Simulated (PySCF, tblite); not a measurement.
# C5H14N2: changes of charge

What do calculations give for the changes of charge of C5H14N2 (`CC[C@H](C)NNC`)?

Programs: tblite 0.8.0 and PySCF 2.14.0, with routines of our own; each step states its level. All values are computed. Atoms count from 0.

### Step 1. The starting structure

21 atoms, charge 0, multiplicity 1; geometry from: start built from the parent or by distance geometry.

### Step 2. Geometry optimisation with GFN2-xTB

The job: settings as JSON, then the geometry in Å.

```
{"job": {"kind": "relax", "xc": "GFN2-xTB", "basis": "xTB"}, "charge": 0, "multiplicity": 1}
C      1.923100     0.482600     1.624300
C      1.790800    -0.280800     0.300600
C      0.376700    -0.718600    -0.015900
C      0.364400    -1.574300    -1.296700
N     -0.470600     0.492500    -0.203800
N     -1.885400     0.139400    -0.216000
C     -2.664100     1.365700    -0.391400
H      1.389700     1.454200     1.577800
H      1.500800    -0.093900     2.461700
H      2.947400     0.699000     1.860800
H      2.219200     0.310300    -0.495500
H      2.419700    -1.192900     0.408000
H     -0.039900    -1.296600     0.840100
H      1.006900    -2.472500    -1.134200
H      0.747100    -1.026700    -2.143400
H     -0.644800    -1.944900    -1.501000
H     -0.201400     0.933500    -1.103900
H     -2.138200    -0.285200     0.689700
H     -2.453500     1.843700    -1.334200
H     -2.469300     2.080700     0.434700
H     -3.736600     1.118700    -0.362500
```

Started as:

```sh
> OMP_NUM_THREADS=1 python redox_run.py task.json out
```

One launch serves the whole session: the jobs run in the order shown.

Standard output:

```text
step      E/eV     max force
  0    -643.40481    1.475
  1    -643.52178    0.679
  2    -643.54778    0.443
  3    -643.57003    0.184
  4    -643.57322    0.098
  5    -643.57532    0.092
  6    -643.57684    0.093
  7    -643.57872    0.096
  8    -643.58014    0.086
  9    -643.58128    0.091
 10    -643.58224    0.088
 11    -643.58322    0.076
 12    -643.58419    0.071
 13    -643.58511    0.070
 14    -643.58597    0.081
 15    -643.58685    0.073
 16    -643.58780    0.069
 17    -643.58877    0.069
 18    -643.58959    0.057
 19    -643.59020    0.061
 20    -643.59072    0.050
 21    -643.59125    0.048
 22    -643.59183    0.049
 23    -643.59237    0.053
 24    -643.59278    0.047
 25    -643.59307    0.035
 26    -643.59330    0.030
 27    -643.59349    0.029
 28    -643.59365    0.028
 29    -643.59380    0.029
 30    -643.59396    0.028
 31    -643.59414    0.031
 32    -643.59432    0.036
 33    -643.59446    0.030
 34    -643.59458    0.024
 35    -643.59473    0.030
 36    -643.59491    0.037
 37    -643.59511    0.036
 38    -643.59530    0.029
 39    -643.59544    0.029
 40    -643.59558    0.029
 41    -643.59571    0.027
 42    -643.59583    0.022
 43    -643.59593    0.023
 44    -643.59601    0.021
 45    -643.59608    0.025
 46    -643.59614    0.021
 47    -643.59618    0.016
 48    -643.59623    0.017
 49    -643.59629    0.025
 50    -643.59636    0.024
 51    -643.59642    0.016
 52    -643.59647    0.015
 53    -643.59652    0.017
 54    -643.59656    0.015
 55    -643.59659    0.010
 56    -643.59661    0.010
```

Along the way: (not every step is listed)

```
step  energy from step 0 (eV)  largest force (eV/Å)
   0                   0.0000                1.4750
   1                  -0.1170                0.6795
   2                  -0.1430                0.4428
   3                  -0.1652                0.1844
   4                  -0.1684                0.0981
   5                  -0.1705                0.0920
   6                  -0.1720                0.0927
   7                  -0.1739                0.0964
   8                  -0.1753                0.0862
  12                  -0.1794                0.0711
  16                  -0.1830                0.0692
  20                  -0.1859                0.0505
  24                  -0.1880                0.0468
  28                  -0.1888                0.0282
  32                  -0.1895                0.0356
  36                  -0.1901                0.0366
  40                  -0.1908                0.0292
  44                  -0.1912                0.0214
  48                  -0.1914                0.0174
  51                  -0.1916                0.0155
  52                  -0.1917                0.0145
  53                  -0.1917                0.0170
  54                  -0.1917                0.0147
  55                  -0.1918                0.0099
  56                  -0.1918                0.0096
```

Close pairs (by a distance rule), those that changed most:

```
  bond  before (Å)  after (Å)  change (Å)
 C2–N4       1.490      1.456      -0.034
C3–H13       1.116      1.087      -0.029
 C0–H7       1.109      1.086      -0.023
C1–H11       1.113      1.092      -0.021
 C1–C2       1.514      1.532      +0.018
N4–H16       1.038      1.021      -0.017
C2–H12       1.114      1.098      -0.016
 C0–H9       1.073      1.088      +0.014
```

The end geometry stands in the next job.

### Step 3. Harmonic vibrations with GFN2-xTB

The job: settings as JSON, then the geometry in Å.

```
{"job": {"kind": "ir", "xc": "GFN2-xTB", "basis": "xTB"}, "charge": 0, "multiplicity": 1}
C      1.902431     0.492112     1.618227
C      1.813215    -0.283189     0.310082
C      0.377764    -0.713101    -0.008748
C      0.333111    -1.591062    -1.263485
N     -0.444096     0.484007    -0.117478
N     -1.856244     0.138818    -0.275868
C     -2.637898     1.355821    -0.385755
H      1.248036     1.358210     1.577346
H      1.593528    -0.134732     2.451693
H      2.922017     0.826455     1.795281
H      2.185378     0.337622    -0.508194
H      2.440064    -1.175244     0.364882
H     -0.016622    -1.285650     0.841237
H      0.859724    -2.526960    -1.096278
H      0.800503    -1.073177    -2.099623
H     -0.700857    -1.806978    -1.521580
H     -0.190685     0.973951    -0.976749
H     -2.106647    -0.335582     0.593335
H     -2.414386     1.825261    -1.345192
H     -2.434074     2.081042     0.412745
H     -3.692101     1.086261    -0.366820
```

Standard output:

```text
mode    cm-1     km/mol
  1      45.0      3.80
  2      92.6      0.24
  3     103.4      0.75
  4     163.9      1.16
  5     204.4      0.52
  6     224.0      1.67
  7     231.8      0.63
  8     243.2      0.29
  9     338.5      0.99
 10     434.7      0.10
 11     461.0      1.91
 12     490.5      2.11
 13     809.7      5.10
 14     863.5     53.45
 15     890.5     67.14
 16     924.1      8.50
 17     956.8      2.41
 18     992.3      1.66
 19     996.7     15.41
 20    1036.3      9.93
 21    1076.7     22.35
 22    1108.4     27.76
 23    1117.6     13.44
 24    1131.6      2.56
 25    1161.4      2.18
 26    1179.4      7.70
 27    1216.0      1.61
 28    1261.7      2.81
 29    1287.3      4.21
 30    1298.4      0.67
 31    1350.9      3.01
 32    1366.6     36.54
 33    1397.7      8.85
 34    1404.3      5.63
 35    1407.3      5.92
 36    1430.6      0.81
 37    1477.8      3.55
 38    1486.6      0.08
 39    1494.5      1.77
 40    1495.8      1.92
 41    1496.5      3.01
 42    1500.0      3.15
 43    1505.8      3.22
 44    2892.3     80.71
 45    2903.4     47.34
 46    2967.7     44.69
 47    2982.4     35.94
 48    2992.3     36.73
 49    3020.0     42.52
 50    3025.9     36.61
 51    3032.9     58.49
 52    3035.4     32.64
 53    3037.7     49.56
 54    3044.5     21.34
 55    3055.5     25.73
 56    3281.1      3.82
 57    3288.0     28.97
ZPE 500.726  H(298)-E 528.566  G(298)-E 411.978 kJ/mol  S 391.04 J/(mol K)
```

The strongest bands and the atoms that carry them (share of the mass-weighted mode):

```
cm⁻¹  km/mol                                  atoms
 864    53.5  H16 15 %, H15 12 %, H17 11 %, C3 11 %
 890    67.1                     H17 40 %, H16 11 %
2892    80.7                               H19 92 %
2903    47.3                               H12 93 %
2968    44.7                     H10 71 %, H11 19 %
3020    42.5                               H14 91 %
3033    58.5                       H9 49 %, H8 41 %
3038    49.6                               H13 88 %
```

### Step 4. Relaxing the molecule at PBE0-D3(BJ)/def2-SVP

The job, as its differences from that of step 3:

```diff
@@ -1,2 +1,2 @@
-{"job": {"kind": "ir", "xc": "GFN2-xTB", "basis": "xTB"}, "charge": 0, "multiplicity": 1}
+{"job": {"xc": "PBE0", "basis": "def2-SVP", "d3": "d3bj", "grid": 1, "kind": "geom"}, "charge": 0, "multiplicity": 1}
 C      1.902431     0.492112     1.618227
```

Standard output:

```text
step   0  E = -307.84039413  max force = 0.016541
step   1  E = -307.84183851  max force = 0.006281
step   2  E = -307.84230260  max force = 0.008034
step   3  E = -307.84278190  max force = 0.001238
step   4  E = -307.84281062  max force = 0.000313
step   5  E = -307.84281519  max force = 0.002063
step   6  E = -307.84284535  max force = 0.001467
step   7  E = -307.84291905  max force = 0.000625
step   8  E = -307.84305423  max force = 0.001494
step   9  E = -307.84310827  max force = 0.000607
step  10  E = -307.84326083  max force = 0.003755
step  11  E = -307.84402925  max force = 0.012985
step  12  E = -307.84509631  max force = 0.006267
step  13  E = -307.84610183  max force = 0.009075
step  14  E = -307.84636877  max force = 0.008580
step  15  E = -307.84721859  max force = 0.003761
step  16  E = -307.84741957  max force = 0.001488
step  17  E = -307.84754423  max force = 0.001205
step  18  E = -307.84757720  max force = 0.000847
step  19  E = -307.84760608  max force = 0.000356
step  20  E = -307.84760866  max force = 0.000195
optimisation converged
```

It took 6.7 min on 1 thread of Arm Neoverse N1, shared host; peak memory 0.75 GiB.

Relaxation path:

```
step  energy from step 0 (eV)  largest force component (eV/Å)
   0                   0.0000                          0.8506
   1                  -0.0393                          0.3230
   2                  -0.0519                          0.4131
   3                  -0.0650                          0.0637
   4                  -0.0658                          0.0161
   5                  -0.0659                          0.1061
   6                  -0.0667                          0.0754
   7                  -0.0687                          0.0321
   8                  -0.0724                          0.0768
   9                  -0.0739                          0.0312
  10                  -0.0780                          0.1931
  11                  -0.0989                          0.6677
  12                  -0.1280                          0.3223
  13                  -0.1553                          0.4667
  14                  -0.1626                          0.4412
  15                  -0.1857                          0.1934
  16                  -0.1912                          0.0765
  17                  -0.1946                          0.0620
  18                  -0.1955                          0.0436
  19                  -0.1962                          0.0183
  20                  -0.1963                          0.0100
```

Distances of close pairs at the start and the end, largest changes first:

```
  bond  before (Å)  after (Å)  change (Å)
 N4–N5       1.462      1.398      -0.065
C6–H19       1.098      1.113      +0.015
C3–H13       1.087      1.101      +0.015
C1–H10       1.092      1.107      +0.015
C3–H14       1.089      1.103      +0.014
 C0–H8       1.088      1.102      +0.014
 C0–H9       1.088      1.101      +0.013
 C0–H7       1.086      1.099      +0.013
```

The next job starts from the end point, and lists it.

```
                         at the end point                value
  point group (found at 0.08 Å tolerance)                   C1
rotational constants (GHz, main isotopes)  4.381, 1.501, 1.219
                        dipole moment (D)                 1.18
```

### Step 5. Single point (C5H14N2): wB97X-D3(BJ)/ma-def2-SVP

Geometry: PBE0-D3(BJ)/def2-SVP.

The job: settings as JSON, then the geometry in Å.

```
{"job": {"kind": "sp", "xc": "wB97X", "basis": "ma-def2-SVP", "d3": "d3bj", "grid": 2}, "charge": 0, "multiplicity": 1}
C      2.036100     0.225122     1.821092
C      1.775768    -0.218123     0.391016
C      0.322727    -0.596814     0.111398
C      0.158732    -1.227489    -1.268656
N     -0.507817     0.573245     0.349374
N     -1.884161     0.354341     0.242670
C     -2.493728     0.852390    -0.966475
H      1.380314     1.065007     2.090706
H      1.829095    -0.592673     2.529830
H      3.082174     0.535644     1.964912
H      2.069632     0.583340    -0.313742
H      2.414810    -1.080020     0.136872
H      0.010728    -1.343984     0.863330
H      0.783507    -2.128901    -1.370316
H      0.453149    -0.521470    -2.063871
H     -0.886870    -1.524719    -1.434377
H     -0.201574     1.358833    -0.231618
H     -2.332953     0.779866     1.050286
H     -2.161644     0.273058    -1.841337
H     -2.273733     1.924057    -1.172582
H     -3.587011     0.745033    -0.892397
```

Standard output:

```text
coarse grid: 16240 points
cycle   1  E = -308.3218742377  dE =  8.043e-01  |g| = 3.045e-01  |ddm| = 4.970e+00
cycle   2  E = -308.3466552253  dE = -2.478e-02  |g| = 1.205e-01  |ddm| = 1.074e+00
cycle   3  E = -308.3496863271  dE = -3.031e-03  |g| = 4.284e-02  |ddm| = 2.965e-01
cycle   4  E = -308.3501460469  dE = -4.597e-04  |g| = 1.265e-02  |ddm| = 8.352e-02
cycle   5  E = -308.3501887971  dE = -4.275e-05  |g| = 3.586e-03  |ddm| = 3.072e-02
cycle   6  E = -308.3501933278  dE = -4.531e-06  |g| = 1.016e-03  |ddm| = 1.019e-02
final grid: 153232 points
cycle   7  E = -308.3762323483  dE = -2.614e-05  |g| = 2.724e-03  |ddm| = 5.768e-02
cycle   8  E = -308.3762337586  dE = -1.410e-06  |g| = 1.768e-03  |ddm| = 1.145e-02
cycle   9  E = -308.3762345399  dE = -7.813e-07  |g| = 2.040e-04  |ddm| = 2.402e-03
cycle  10  E = -308.3762345609  dE = -2.094e-08  |g| = 1.001e-04  |ddm| = 1.625e-03
cycle  11  E = -308.3762345639  dE = -2.980e-09  |g| = 2.786e-05  |ddm| = 2.576e-04
converged SCF energy = -308.3762345639
```

Run time: 33 s. Hardware: 1 thread of Arm Neoverse N1, shared host; peak memory 0.78 GiB.

The fields below are evaluated on a grid from the run's orbitals.

Frontier orbitals at wB97X/ma-def2-SVP, with the share of their density that lies nearest to each atom:

```
orbital  energy (eV)                                                                           lies on
   HOMO        -8.70                                                         N4 41 %; N5 25 %; H17 6 %
   LUMO         1.73  H14, H19, H20 about 13 % each; 4 H atoms about 9 % each; H11, H15 about 7 % each
```

ELF in a plane through or near 8 of the atoms.

Values, 10 rows by 14 columns:
```
0.00 0.00 0.00 0.00 0.00 0.00 0.00 0.00 0.00 0.00 0.00 0.00 0.00 0.00
0.00 0.00 0.00 0.00 0.00 0.00 0.00 0.00 0.00 0.00 0.00 0.00 0.00 0.00
0.00 0.00 0.00 0.01 0.36 0.61 0.00 0.01 0.00 0.01 0.00 0.00 0.00 0.00
0.00 0.00 0.23 0.32 0.87 0.99 0.07 0.73 0.09 0.19 0.06 0.15 0.01 0.00
0.00 0.00 0.85 0.96 0.46 0.45 0.19 0.58 0.68 0.83 0.46 0.97 0.61 0.00
0.00 0.00 0.03 0.06 0.55 0.24 0.71 0.63 0.09 0.47 0.91 0.24 0.04 0.00
0.00 0.00 0.00 0.62 1.00 0.64 0.35 0.36 0.58 0.03 0.93 0.15 0.00 0.00
0.00 0.00 0.00 0.05 0.56 0.01 0.86 0.58 0.44 0.15 0.00 0.00 0.00 0.00
0.00 0.00 0.00 0.00 0.00 0.02 0.62 0.12 0.02 0.00 0.00 0.00 0.00 0.00
0.00 0.00 0.00 0.00 0.00 0.00 0.00 0.00 0.00 0.00 0.00 0.00 0.00 0.00
```
The map spans 12.6 Å across and 10.3 Å up, centred on the molecule. Atoms in the plane (x, y in Å): C0 (-2.6, 0.9), C1 (-1.8, -0.3), C3 (0.2, -1.8), N4 (0.4, 0.7), C6 (2.8, 0.5), H7 (-2.0, 1.8), H11 (-2.4, -1.2), H18 (2.8, -0.6).

On the surface of density 0.002 e/bohr³ the electrostatic potential runs from -1.41 V near N5 to 1.21 V near H16.

(Continued in part 2 of 3.)
